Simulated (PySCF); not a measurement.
# CH₁₀BNSi₂: runs on many settings, part 2 of 2

PySCF 2.14.0. Atoms count from 0.

## (4) Spin-spin couplings: PBE0/pcSseg-1

The job: settings as JSON, then the geometry in Å.

```
{"job": {"kind": "j", "xc": "PBE0", "basis": "pcSseg-1", "grid": 1}, "charge": 0, "multiplicity": 1}
C      2.157210     0.404906    -0.106111
B      0.956244    -0.591865     0.144249
N     -0.404485    -0.216168     0.051892
Si    -0.879016     1.422103    -0.372487
Si    -1.606837    -1.462694     0.362963
H      2.552522     0.739982     0.853467
H      1.891174     1.295095    -0.670983
H      2.983618    -0.084427    -0.619641
H      1.198204    -1.703670     0.449382
H     -0.295804     2.350813     0.598689
H     -2.338460     1.491299    -0.308469
H     -0.428351     1.713735    -1.736908
H     -1.495627    -2.490480    -0.675063
H     -2.927167    -0.837116     0.313175
H     -1.367638    -2.023524     1.693933
```

With the program's defaults for keys left out, this is: PBE0/pcSseg-1 indirect spin-spin coupling, non-relativistic, gas phase.

Log:

```text
final grid: 53024 points
cycle   1  E = -702.2808095871  dE =  1.308e-01  |g| = 4.688e-01  |ddm| = 3.304e+00
cycle   2  E = -702.2428370973  dE =  3.797e-02  |g| = 6.208e-01  |ddm| = 8.682e-01
cycle   3  E = -702.3309073333  dE = -8.807e-02  |g| = 8.839e-02  |ddm| = 5.423e-01
cycle   4  E = -702.3325166588  dE = -1.609e-03  |g| = 2.728e-02  |ddm| = 8.320e-02
cycle   5  E = -702.3327013190  dE = -1.847e-04  |g| = 4.082e-03  |ddm| = 2.431e-02
cycle   6  E = -702.3327048599  dE = -3.541e-06  |g| = 5.378e-04  |ddm| = 4.987e-03
cycle   7  E = -702.3327049428  dE = -8.294e-08  |g| = 1.149e-04  |ddm| = 8.685e-04
cycle   8  E = -702.3327049459  dE = -3.101e-09  |g| = 2.221e-05  |ddm| = 1.563e-04
cycle   9  E = -702.3327049460  dE = -1.106e-10  |g| = 3.540e-06  |ddm| = 3.574e-05
converged SCF energy = -702.3327049460

Indirect spin-spin couplings (Hz)
  i      j    bonds     total        FC       PSO       DSO        SD
  0 C    1 B    1     63.697    64.814    -1.670     0.214     0.338
  0 C    2 N    2     -0.712    -0.959     0.263    -0.011    -0.005
  0 C    3 Si   3     -5.038    -4.940    -0.064    -0.011    -0.023
  0 C    4 Si   3     -4.434    -4.276    -0.140     0.041    -0.059
  0 C    5 H    1    125.758   123.151     2.023     0.583         -
  0 C    6 H    1    129.199   126.685     1.873     0.641         -
  0 C    7 H    1    132.696   130.285     1.858     0.553         -
  0 C    8 H    2      7.883     8.137    -0.133    -0.120         -
  0 C    9 H    4      0.530     0.459    -0.059     0.130         -
  0 C   10 H    4      1.503     1.695     0.157    -0.349         -
  0 C   11 H    4      0.494     0.466    -0.055     0.083         -
  0 C   12 H    4     -0.337    -0.295     0.105    -0.147         -
  0 C   13 H    4      1.470     1.581     0.154    -0.266         -
  0 C   14 H    4     -0.282    -0.247     0.106    -0.141         -
  1 B    2 N    1    -26.146   -28.877     3.041    -0.129    -0.180
  1 B    3 Si   2     -0.578    -0.500    -0.121     0.030     0.013
  1 B    4 Si   2     -0.651    -0.613    -0.087     0.021     0.028
  1 B    5 H    2     -3.545    -3.774     0.130    -0.111     0.210
  1 B    6 H    2     -5.159    -4.941    -0.086    -0.187     0.054
  1 B    7 H    2     -4.360    -4.153    -0.122    -0.175     0.089
  1 B    8 H    1    127.658   127.585    -1.195     1.000     0.268
  1 B    9 H    3      0.851     0.989    -0.062    -0.062    -0.014
  1 B   10 H    3      3.622     3.864     0.348    -0.594     0.004
  1 B   11 H    3      0.805     0.949    -0.037    -0.096    -0.010
  1 B   12 H    3      1.079     1.196    -0.057    -0.042    -0.019
  1 B   13 H    3      4.923     5.200     0.323    -0.600    -0.001
  1 B   14 H    3      1.711     1.824    -0.095     0.006    -0.024
  2 N    3 Si   1     14.664    15.962    -1.932     0.049     0.585
  2 N    4 Si   1     14.809    15.939    -1.787     0.047     0.609
  2 N    5 H    3     -0.991    -0.993    -0.020     0.038    -0.016
  2 N    6 H    3     -1.751    -1.827     0.110    -0.053     0.020
  2 N    7 H    3     -2.784    -2.849    -0.036     0.096     0.004
  2 N    8 H    2     -3.426    -3.846     0.448    -0.010    -0.019
  2 N    9 H    2     -2.329    -2.387    -0.003     0.052     0.009
  2 N   10 H    2     -2.965    -3.011    -0.007     0.046     0.007
  2 N   11 H    2     -2.149    -2.202    -0.008     0.053     0.007
  2 N   12 H    2     -2.544    -2.600    -0.008     0.056     0.009
  2 N   13 H    2     -2.860    -2.903    -0.012     0.049     0.006
  2 N   14 H    2     -2.379    -2.444    -0.001     0.057     0.008
  3 Si   4 Si   2      0.810     1.146    -0.237    -0.018    -0.082
  3 Si   5 H    4      0.414     0.366    -0.066     0.070     0.044
  3 Si   8 H    3     -8.220    -8.184    -0.264     0.272    -0.045
  3 Si   9 H    1   -206.753  -207.025     0.907    -0.245    -0.389
  3 Si  10 H    1   -198.965  -199.224     0.883    -0.250    -0.373
  3 Si  11 H    1   -204.728  -204.997     0.893    -0.243    -0.381
  3 Si  12 H    3     -1.547    -1.667    -0.089     0.209     0.001
  3 Si  13 H    3     -3.341    -3.428     0.072    -0.064     0.080
  3 Si  14 H    3     -2.625    -2.744    -0.108     0.235    -0.008
  4 Si   5 H    4      0.600     0.596    -0.142     0.159    -0.013
  4 Si   6 H    4      0.533     0.613    -0.185     0.185    -0.079
  4 Si   8 H    3     -6.495    -6.487     0.050    -0.072     0.014
  4 Si   9 H    3     -2.786    -2.907    -0.102     0.231    -0.008
  4 Si  10 H    3     -3.720    -3.813     0.077    -0.064     0.081
  4 Si  11 H    3     -1.993    -2.116    -0.088     0.211     0.000
  4 Si  12 H    1   -208.263  -208.574     0.928    -0.224    -0.393
  4 Si  13 H    1   -195.423  -195.707     0.905    -0.242    -0.379
  4 Si  14 H    1   -209.546  -209.863     0.940    -0.225    -0.399
  5 H    6 H    2    -15.044   -15.154     2.548    -2.438         -
  5 H    7 H    2    -17.454   -17.475     2.606    -2.584         -
  5 H    8 H    3     -0.413    -0.375     0.704    -0.743         -
  5 H    9 H    5      0.343     0.044    -0.384     0.683         -
  5 H   10 H    5     -0.698    -0.137     0.677    -1.238         -
  5 H   11 H    5     -0.317    -0.169     0.592    -0.740         -
  5 H   13 H    5     -0.421    -0.068     0.596    -0.950         -
  5 H   14 H    5      0.318     0.370     0.227    -0.278         -
  6 H    7 H    2    -12.657   -12.702     2.633    -2.588         -
  6 H    8 H    3      6.237     6.540     1.674    -1.977         -
  6 H    9 H    5      0.884     0.437    -0.945     1.392         -
  6 H   10 H    5     -0.966    -0.090     0.518    -1.394         -
  6 H   11 H    5      0.239    -0.377    -1.318     1.934         -
  6 H   12 H    5     -0.217    -0.017     0.490    -0.691         -
  6 H   13 H    5     -0.468    -0.103     0.539    -0.904         -
  7 H    8 H    3      2.265     2.240     0.181    -0.156         -
  7 H   10 H    5     -0.339     0.184     0.850    -1.373         -
  7 H   11 H    5      0.434     0.409     0.376    -0.352         -
  7 H   12 H    5      0.261     0.339     0.307    -0.385         -
  7 H   13 H    5     -0.430    -0.051     0.699    -1.079         -
  7 H   14 H    5     -0.178    -0.020     0.527    -0.685         -
  8 H    9 H    4     -0.824    -0.560     0.771    -1.035         -
  8 H   11 H    4     -0.862    -0.579     0.775    -1.057         -
  8 H   13 H    4      0.465     1.363     0.860    -1.757         -
  8 H   14 H    4      0.321     0.028    -0.560     0.852         -
  9 H   10 H    2      1.727     2.913     0.801    -1.988         -
  9 H   11 H    2      5.096     6.370     0.866    -2.140         -
  9 H   14 H    4     -0.446    -0.137     0.366    -0.675         -
 10 H   11 H    2      1.927     3.107     0.806    -1.986         -
 10 H   12 H    4     -0.220     0.198     0.373    -0.791         -
 10 H   13 H    4      1.056    -0.021    -1.053     2.131         -
 11 H   12 H    4     -0.486    -0.253     0.269    -0.502         -
 11 H   13 H    4     -0.292     0.140     0.379    -0.811         -
 12 H   13 H    2      2.434     3.649     0.850    -2.065         -
 12 H   14 H    2      5.448     6.724     0.918    -2.194         -
 13 H   14 H    2      1.791     3.007     0.841    -2.057         -
```

It took 32 s on 1 thread of Intel Xeon Platinum 8175M at 2.50GHz, shared host; peak memory 0.79 GiB.

This basis has no tight s functions, so the Fermi-contact terms are rough.

Couplings of 1 Hz or more over one to four bonds, nine at most for each number, with means over like pairs (isotopes 11B, 13C, 1H, 15N, 29Si):

| pair | bonds | J (Hz) | Fermi contact (Hz) |
| --- | --- | --- | --- |
| Si3–H9 | 1 | -203.9 | -204.2 |
| C0–H5 | 1 | 129.2 | 126.7 |
| B1–H8 | 1 | 127.7 | 127.6 |
| C0–B1 | 1 | 63.7 | 64.8 |
| B1–N2 | 1 | -26.1 | -28.9 |
| N2–Si3 | 1 | 14.7 | 16.0 |
| H5–H6 | 2 | -15.1 | -15.1 |
| C0–H8 | 2 | 7.9 | 8.1 |
| B1–H5 | 2 | -4.4 | -4.3 |
| N2–H8 | 2 | -3.4 | -3.8 |
| H9–H10 | 2 | 3.1 | 4.3 |
| N2–H9 | 2 | -2.5 | -2.6 |
| Si3–H8 | 3 | -7.4 | -7.3 |
| C0–Si3 | 3 | -4.7 | -4.6 |
| H5–H8 | 3 | 2.7 | 2.8 |
| Si3–H12 | 3 | -2.7 | -2.8 |
| B1–H9 | 3 | 2.2 | 2.3 |
| N2–H5 | 3 | -1.8 | -1.9 |

Means hide unlike values in this fixed geometry: H5–H8 from -0.4 to 6.2 Hz; B1–H9 from 0.8 to 4.9 Hz. They hold only if the pairs exchange fast.

The spin-dipole term was solved for some atoms only; pairs without it lack that part.

Quadrupole couplings from the field gradients of the same density:

| atom | isotope | eQq/h (MHz) | η |
| --- | --- | --- | --- |
| B1 | 11B | 4.426 | 0.14 |
| N2 | 14N | -1.125 | 0.63 |

## (5) Ultraviolet spectrum: mPW1PW91/pcSseg-0

The job: settings as JSON, then the geometry in Å.

```
{"job": {"kind": "uv", "xc": "mPW1PW91", "basis": "pcSseg-0", "nstates": 25, "ntriplets": 0, "tda": true, "scf": {"max_cycle": 81}}, "charge": 0, "multiplicity": 1}
C      2.804373     0.526378    -0.137944
B      1.243117    -0.769424     0.187524
N     -0.525830    -0.281018     0.067460
Si    -1.142721     1.848734    -0.484233
Si    -2.088888    -1.901502     0.471852
H      3.318279     0.961977     1.109507
H      2.458526     1.683624    -0.872278
H      3.878703    -0.109755    -0.805533
H      1.557665    -2.214771     0.584197
H     -0.384545     3.056057     0.778296
H     -3.039998     1.938689    -0.401010
H     -0.556856     2.227856    -2.257980
H     -1.944315    -3.237624    -0.877582
H     -3.805317    -1.088251     0.407128
H     -1.777929    -2.630581     2.202113
```

With the program's defaults for keys left out, this is: TDA mPW1PW91/pcSseg-0, vertical, gas phase, core orbitals frozen in the response.

Log:

```text
final grid: 110984 points
cycle   1  E = -701.1830449831  dE = -1.499e+00  |g| = 4.381e-01  |ddm| = 3.136e+00
cycle   2  E = -700.7948248347  dE =  3.882e-01  |g| = 1.241e+00  |ddm| = 1.506e+00
cycle   3  E = -701.2377864620  dE = -4.430e-01  |g| = 1.531e-01  |ddm| = 1.130e+00
cycle   4  E = -701.2454603617  dE = -7.674e-03  |g| = 3.621e-02  |ddm| = 2.427e-01
cycle   5  E = -701.2459818241  dE = -5.215e-04  |g| = 1.383e-02  |ddm| = 5.977e-02
cycle   6  E = -701.2460357819  dE = -5.396e-05  |g| = 4.777e-03  |ddm| = 1.667e-02
cycle   7  E = -701.2460438050  dE = -8.023e-06  |g| = 6.595e-04  |ddm| = 5.460e-03
cycle   8  E = -701.2460439872  dE = -1.822e-07  |g| = 2.999e-04  |ddm| = 1.319e-03
cycle   9  E = -701.2460440321  dE = -4.486e-08  |g| = 4.373e-05  |ddm| = 5.640e-04
cycle  10  E = -701.2460440329  dE = -7.994e-10  |g| = 1.735e-05  |ddm| = 8.125e-05
converged SCF energy = -701.2460440329

Static polarisability (au): isotropic 154.557, principal 110.435 166.723 186.512

Singlet excitations
state   eV       nm        f      main configurations
  1   2.5010    495.7   0.00894   H->L 0.97
  2   3.5090    353.3   0.00001   H->L+1 0.90
  3   4.2043    294.9   0.00539   H->L+2 0.97
  4   4.2363    292.7   0.13558   H-1->L 0.95
  5   4.5395    273.1   0.07472   H->L+3 0.72, H-2->L 0.17
  6   4.9421    250.9   0.00239   H->L+5 0.49, H->L+4 0.30
  7   4.9440    250.8   0.21676   H-2->L 0.64, H->L+3 0.17, H-1->L+1 0.10
  8   4.9563    250.2   0.00444   H->L+4 0.66, H->L+5 0.21
  9   5.1177    242.3   0.00440   H-1->L+3 0.84
 10   5.1689    239.9   0.08204   H-3->L 0.67, H->L+6 0.19
 11   5.2851    234.6   0.19171   H-1->L+1 0.69
 12   5.4810    226.2   0.00034   H->L+8 0.52, H->L+5 0.14, H->L+7 0.14
 13   5.4937    225.7   0.00969   H-4->L 0.70, H->L+8 0.09
 14   5.6272    220.3   0.10320   H->L+6 0.51, H-1->L+2 0.19, H-3->L 0.10
 15   5.6746    218.5   0.02464   H-1->L+2 0.60, H-2->L+1 0.28
 16   5.7078    217.2   0.00168   H-5->L 0.80
 17   5.7260    216.5   0.01142   H-7->L 0.56, H-6->L 0.23
 18   5.7783    214.6   0.01303   H-6->L 0.52, H-7->L 0.18, H-2->L+3 0.16
 19   5.8134    213.3   0.01300   H-2->L+3 0.75, H-6->L 0.13
 20   5.8576    211.7   0.10691   H->L+7 0.36, H-3->L+1 0.13, H->L+8 0.09
 21   5.8822    210.8   0.00812   H-8->L 0.86
 22   5.9948    206.8   0.01023   H->L+9 0.84
 23   6.0046    206.5   0.34487   H-2->L+1 0.39, H->L+6 0.10, H-1->L+2 0.09
 24   6.1127    202.8   0.03508   H-9->L 0.84, H-3->L+1 0.08
 25   6.3465    195.4   0.02540   H-3->L+3 0.46, H-2->L+2 0.32
```

Run time: 12 s. Hardware: 1 thread of Intel Xeon Platinum 8175M at 2.50GHz, shared host; peak memory 0.47 GiB.

It converged, yet the result is unsound: all coordinates were scaled by 1.3. Its HOMO lies at -6.75 eV, against -8.10 eV in step 3 (PBE0/def2-SVPD), a different level, so the two don't compare directly.

## (6) Shielding tensors: wB97X/pcSseg-1

The job: settings as JSON, then the geometry in Å.

```
{"job": {"kind": "nmr", "xc": "wB97X", "basis": "pcSseg-1", "pop": false, "scf": {"max_cycle": 79}}, "charge": 1, "multiplicity": 1}
C      2.157210     0.404906    -0.106111
B      0.956244    -0.591865     0.144249
N     -0.404485    -0.216168     0.051892
Si    -0.879016     1.422103    -0.372487
Si    -1.606837    -1.462694     0.362963
H      2.552522     0.739982     0.853467
H      1.891174     1.295095    -0.670983
H      2.983618    -0.084427    -0.619641
H      1.198204    -1.703670     0.449382
H     -0.295804     2.350813     0.598689
H     -2.338460     1.491299    -0.308469
H     -0.428351     1.713735    -1.736908
H     -1.495627    -2.490480    -0.675063
H     -2.927167    -0.837116     0.313175
H     -1.367638    -2.023524     1.693933
```

With the program's defaults for keys left out, this is: wB97X/pcSseg-1.

Log:

```text
RuntimeError: Electron number 55 and spin 0 are not consistent
Note mol.spin = 2S = Nalpha - Nbeta, not 2S+1
```

Hardware: 1 thread of Intel Xeon Platinum 8175M at 2.50GHz, shared host.

**What went wrong.** Charge and multiplicity don't fit the number of electrons: an even count needs an odd multiplicity, and the reverse. Cure: mend the charge or the multiplicity.

## (7) What came out

The summary covers parts 1 to 2.

| quantity | value |
| --- | --- |
| ¹³C shifts against TMS (PBE0/pcSseg-1) | 9.5 ppm |
| ¹H shifts against TMS (PBE0/pcSseg-1, means over atoms taken as alike) | 5.85, 4.88, 0.72 ppm |
| ¹¹B shifts against BF3·OEt2 (PBE0/pcSseg-1) | 52.6 ppm |
| ¹⁵N shifts against NH3 (PBE0/pcSseg-1) | 91.3 ppm |
| ²⁹Si shifts against TMS (PBE0/pcSseg-1, means over atoms taken as alike) | -45.1 ppm |
| lowest singlet (PBE0/def2-SVPD) | 6.50 eV (191 nm), f = 0.002 |
| brightest single state of those computed | state 2, 6.61 eV, f = 0.073 |
| lowest triplet | 5.71 eV |
| largest coupling of the table (PBE0/pcSseg-1) | ¹J(Si,H) Si3–H9, -203.9 Hz (mean over like pairs) |
| property runs in this session | 5, of which 1 failed and 1 gave unsound results |

Single values in the summary come from the first sound run of each kind (PBE0/pcSseg-1; PBE0/def2-SVPD; PBE0/pcSseg-1), which need not be the best level. At PBE0/pcSseg-1: The widest tensor belongs to N2: span 213 ppm, with a paramagnetic part of -154 ppm. The first singlet state (HOMO−1→LUMO 0.94) lies at 6.50 eV and is weak; of the 6 states computed, the strongest absorption comes from state 2 at 6.61 eV. The lowest triplet lies 0.79 eV below the lowest singlet (triplets in Tamm-Dancoff, singlets in full TDDFT). In the run at PBE0/pcSseg-1, the largest coupling of the table is Si3–H9 (mean over like pairs), -203.9 Hz, of which the Fermi-contact term gives -204.2 Hz. Couplings across rotatable bonds belong to this one conformer; where others are populated, the observed values are averages. Couplings from bases without tight functions are rough.
